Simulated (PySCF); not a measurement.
# C2H8BFSi: the cost of one run

The runs use PySCF 2.14.0, with density-fitted response routines of our own; the level of theory stands in each step. All values are computed, except where a source is named. Atoms count from 0, in the outputs and in this text.

**1. Starting geometry**

13 atoms, charge 0, multiplicity 1; geometry from: GFN2-xTB. The atoms were then displaced at random by about 0.01 Å, so the start is not that level's minimum.

Bonds of the start (Å): B0–C1 1.53, C1–Si2 1.93, C1–C3 1.48, C3–F4 1.39, B0–H5 1.19, B0–H6 1.18, C1–H7 1.09, Si2–H8 1.49, Si2–H9 1.45, Si2–H10 1.47, C3–H11 1.12, C3–H12 1.09.

**2. Geometry optimisation at PBE0-D3(BJ)/def2-SVP**

Job settings and geometry (Å):

```
{"job": {"xc": "PBE0", "basis": "def2-SVP", "d3": "d3bj", "grid": 1, "shake": 0.01, "kind": "geom"}, "charge": 0, "multiplicity": 1}
B      0.176370     1.625540    -0.236230
C     -0.264690     0.297390     0.378480
Si     1.306830    -0.808590     0.248620
C     -1.372580    -0.419820    -0.298840
F     -1.502100    -1.740630     0.125550
H     -0.073670     1.884780    -1.368680
H      0.748230     2.431140     0.404840
H     -0.452530     0.366420     1.446350
H      2.466010    -0.087490     0.852700
H      1.583910    -1.114130    -1.141080
H      1.061060    -2.031950     1.023290
H     -2.367080     0.038610    -0.055330
H     -1.303960    -0.458170    -1.390000
```

Started as:

```console
$ OMP_NUM_THREADS=1 python probes_run.py task.json out
```

One launch serves the whole session: the jobs run in the order shown.

**Question.** How long does this first job take on 1 thread of Arm Neoverse V1, shared host, and how much memory does it need?

About 59 s, with a peak of 0.48 GiB.
